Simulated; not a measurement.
# K2PdBr6: a trial structure relaxed, part 2 of 2

Where does K2PdBr6 go from the start given, Sc6FeSb2 type (P-62m, No. 189)?

DFT PBE, scalar-relativistic, plane waves, PAW. Earlier steps stand in the parts before.

### 4 Full relaxation

Input file input.yaml:

```yaml
crystal:
  lattice:
    - [9.3862304524, 0.0, 0.0]
    - [-4.6931152262, 8.1287140175, 0.0]
    - [0.0, 0.0, 3.7692338472]
  atoms:
    - { symbol: K, position: [0.3333333333, 0.6666666667, 0.0] }
    - { symbol: K, position: [0.6666666667, 0.3333333333, 0.0] }
    - { symbol: Pd, position: [0.0, 0.0, 0.5] }
    - { symbol: Br, position: [0.1994735939, 0.0, 0.0] }
    - { symbol: Br, position: [0.8005264061, 0.8005264061, 0.0] }
    - { symbol: Br, position: [0.0, 0.1994735939, 0.0] }
    - { symbol: Br, position: [0.477865841, 0.0, 0.5] }
    - { symbol: Br, position: [0.522134159, 0.522134159, 0.5] }
    - { symbol: Br, position: [0.0, 0.477865841, 0.5] }
basis:
  ecutwfc: 420
kpoints:
  mp_grid: { grid: [6, 6, 10] }
hamiltonian:
  xc: pbe
scf:
  occupations: { method: gaussian, width: 0.02 }
output:
  forces: true
  stress: true
  eigenvalues: true
relax:
  adjacent_minimum: "off"
  f_tol: 0.01
  max_steps: 80
  cell: { stress_tol: 0.05 }
```

On the command line:

```sh
$ dft run input.yaml --threads 1 --pin off --max-ram 2560MiB --backend cpu --events-out ev --progress --plain --runs-dir out
```

What it wrote (excerpt; [...] marks lines left out):

```text
Warning: RAYON_NUM_THREADS=1 ignored (pool sized by the plan → 1); use --threads N
[...]
Pseudopotentials: kind: paw
Pseudopotential: K, paw, valence charge 9, recommended cutoff 420 eV (normal), K.paw
Pseudopotential: Pd, paw, valence charge 18, recommended cutoff 420 eV (normal), Pd.paw
Pseudopotential: Br, paw, valence charge 7, recommended cutoff 420 eV (normal), Br.paw
Functional definition: PBE
[...]
Crystal: 9 atoms, lattice volume = 287.585 Å³
Basis set: ecut = 420 eV, 5605 PW (Γ), exchange–correlation on 128×128×54 points (8 copies of the dense FFT grid, shifted against one another)
Bands: 48, of which v1, the nominal top of the filled ones, is band 39 counted from 1 (38 counted from 0)
Symmetry: 12 space group operations
Space group: P-62m (ITA 189), of the structure as read, at distance tolerance 6.6e-5 Å
k-points: 42 of 360 (time reversal used)
[...]
  F+E_penalty+E_count = -26753.94862941 eV   max|allowed force component| = 1.015e-3 eV/Å   (the final SCF, on the basis selected at the relaxed cell)
  cell:  # Å, volume = 288.0993 Å³
    - [9.368088503440335, 0.0, 0.0]
    - [-4.6840442517201675, 8.113002628880274, 0.0]
    - [0.0, 0.0, 3.7906143643764967]
  atoms:
    - { symbol: K, position: [0.3333333333333333, 0.6666666666666667, 0.0] }
    - { symbol: K, position: [0.6666666666666666, 0.3333333333333333, 0.0] }
    - { symbol: Pd, position: [-2.102433202338067e-20, 1.185593763482882e-20, 0.49999999999999994] }
    - { symbol: Br, position: [0.1994317183019631, 1.1855937634828812e-20, 0.0] }
    - { symbol: Br, position: [0.8005682816980368, 0.8005682816980368, 0.0] }
    - { symbol: Br, position: [0.0, 0.1994317183019631, 0.0] }
    - { symbol: Br, position: [0.478396758026964, 1.1855937634828812e-20, 0.49999999999999994] }
    - { symbol: Br, position: [0.5216032419730361, 0.5216032419730361, 0.49999999999999994] }
    - { symbol: Br, position: [0.0, 0.478396758026964, 0.49999999999999994] }
```

It took 5.5 min on 1 thread of Arm Neoverse V1, shared host; peak memory 0.72 GiB.

The steps of the relaxation:

| step | energy from step 1 (eV/cell) | largest force component (eV/Å) | pressure (GPa) | volume (Å³) |
| --- | --- | --- | --- | --- |
| 1 | 0.0000 | 0.0121 | 0.09 | 287.58 |
| 2 | -0.0013 | 0.0261 | 0.04 | 288.10 |
| 3 | -0.0010 | 0.0436 | -0.11 | 288.58 |
| 4 | -0.0015 | 0.0010 | -0.01 | 288.10 |
| 5 | -0.0016 | 0.0010 | -0.01 | 288.10 |

Step 1 is the start. Step 5 repeats the geometry before it on a plane-wave basis chosen anew for that cell, so its energy need not be comparable with the rows above. Step 3 was tried and not accepted.

|  | before | after | change |
| --- | --- | --- | --- |
| a (Å) | 9.386 | 9.368 | -0.2 % |
| b (Å) | 9.386 | 9.368 | -0.2 % |
| c (Å) | 3.769 | 3.791 | +0.6 % |
| volume (Å³/atom) | 31.95 | 32.01 | +0.2 % |
| shortest distance (Å) | 2.657 | 2.661 | +0.2 % |
| space group (0.01 Å) | P-62m | P-62m | same |

The run keeps the 12 symmetry operations of the start, so it could not have lowered the symmetry.

### 5 Changed: mp_grid.grid [8, 8, 12], hubbard.sites [{species: Pd, l: d, u_eff: 4.0}], hubbard.double_counting amf, n_extra_bands 2

Input file input.yaml:

```yaml
crystal:
  lattice:
    - [9.3680885034, 0.0, 0.0]
    - [-4.6840442517, 8.1130026289, 0.0]
    - [0.0, 0.0, 3.7906143644]
  atoms:
    - { symbol: K, position: [0.3333333333, 0.6666666667, 0.0] }
    - { symbol: K, position: [0.6666666667, 0.3333333333, 0.0] }
    - { symbol: Pd, position: [0.0, 0.0, 0.5] }
    - { symbol: Br, position: [0.1994317183, 0.0, 0.0] }
    - { symbol: Br, position: [0.8005682817, 0.8005682817, 0.0] }
    - { symbol: Br, position: [0.0, 0.1994317183, 0.0] }
    - { symbol: Br, position: [0.478396758, 0.0, 0.5] }
    - { symbol: Br, position: [0.521603242, 0.521603242, 0.5] }
    - { symbol: Br, position: [0.0, 0.478396758, 0.5] }
basis:
  ecutwfc: 420
kpoints:
  mp_grid: { grid: [8, 8, 12] }
hamiltonian:
  xc: pbe
  hubbard: { sites: [{ species: Pd, l: d, u_eff: 4.0 }], double_counting: amf }
scf:
  occupations: { method: gaussian, width: 0.02 }
  n_extra_bands: 2
output:
  forces: true
  eigenvalues: true
  stress: true
```

On the command line:

```sh
$ dft run input.yaml --threads 1 --pin off --max-ram 2560MiB --backend cpu --events-out ev --progress --plain --runs-dir out
```

What it wrote (excerpt; [...] marks lines left out):

```text
Warning: RAYON_NUM_THREADS=1 ignored (pool sized by the plan → 1); use --threads N
K: projections on atomic orbitals take those of the free atom [Ne] 3s2 3p6 4s1, of charge +0.00 (hamiltonian.pseudopotentials.projection_atoms); the dataset's partial waves leave at most 2.3e-7 of an orbital's norm unspanned inside its sphere
Pd: projections on atomic orbitals take those of the free atom [Ar 3d10] 4s2 4p6 4d10, of charge +0.00 (hamiltonian.pseudopotentials.projection_atoms); the dataset's partial waves leave at most 1.0e-5 of an orbital's norm unspanned inside its sphere
Br: projections on atomic orbitals take those of the free atom [Ar 3d10] 4s2 4p5, of charge +0.00 (hamiltonian.pseudopotentials.projection_atoms); the dataset's partial waves leave at most 2.8e-6 of an orbital's norm unspanned inside its sphere
scf.n_extra_bands = 2 over 39 filled bands (N_el = 78.0): the run solves 41 bands
[...]
SCF converged after 12 iterations
Free energy (F): -26754.256394 eV
[...]
E sigma→0 (E₀):  -26754.256394 eV
Fermi energy:    3.176735 eV
[...]
DFT+U double counting: amf (around mean field; hamiltonian.hubbard.double_counting)
--- Forces (eV/Å), atoms counted from 1 ---
  atom   1  K      0.00000000    -0.00000000     0.00000000
  atom   2  K      0.00000000     0.00000000     0.00000000
  atom   3  Pd     0.00000000     0.00000000     0.00000000
  atom   4  Br     0.00008238     0.00000000     0.00000000
  atom   5  Br    -0.00004119    -0.00007134     0.00000000
  atom   6  Br    -0.00004119     0.00007134     0.00000000
  atom   7  Br     0.02011897     0.00000000     0.00000000
  atom   8  Br    -0.01005948    -0.01742354     0.00000000
[...]
--- Stress (GPa, compression-positive) ---
        0.064686      -0.000000       0.000000
       -0.000000       0.064686       0.000000
        0.000000       0.000000      -0.068498
  P = ⅓ Tr σ = 0.0203 GPa (0.203 kbar)
--- Band table (eV; the first three rows and the last of 70) ---
[...]
Occupation matrices written to <dir>
```

Wall time 2 min (1 thread of Arm Neoverse V1, shared host); peak memory 1.2 GiB.

```csv
run,ending,energy change,pressure (GPa),gap (eV),force (eV/Å),cycles,time
step 4,converged,0,0.0,0.27,0.00,-,5.5 min
variant,converged,-34.2 meV/atom (U changed: no physical gain or loss),0.0,0.35,0.02,12,2 min
```

Changing the k-point mesh, Hubbard U and band count moves the energy by -34.2 meV/atom, and the gap on the mesh goes from 0.27 to 0.35 eV. The U term adds an energy of its own, so the shift says nothing about which run is better. A gap read on a mesh depends on which points the mesh holds, and a coarse mesh shifts the density too.

### 6 Results

What follows sums up all 2 parts. Changes of volume or cell count from the first structure of part 1.

Formation energies count from the elements, computed with the same settings in runs not shown here.

```
                          quantity                                                                       value
                              cell  a = 9.368 Å, b = 9.368 Å, c = 3.791 Å, α = 90.00°, β = 90.00°, γ = 120.00°
                       space group                                                             P-62m (No. 189)
                            volume                                                               32.01 Å³/atom
                   gap on the mesh                                                                     0.27 eV
formation energy from the elements                                                              -0.716 eV/atom
```

**Reading.** The space group stayed P-62m, and from the first guess the volume went from 31.57 to 32.01 Å³/atom. With -0.72 eV/atom it lies under the elements, which doesn't yet make it stable against other compounds of them.
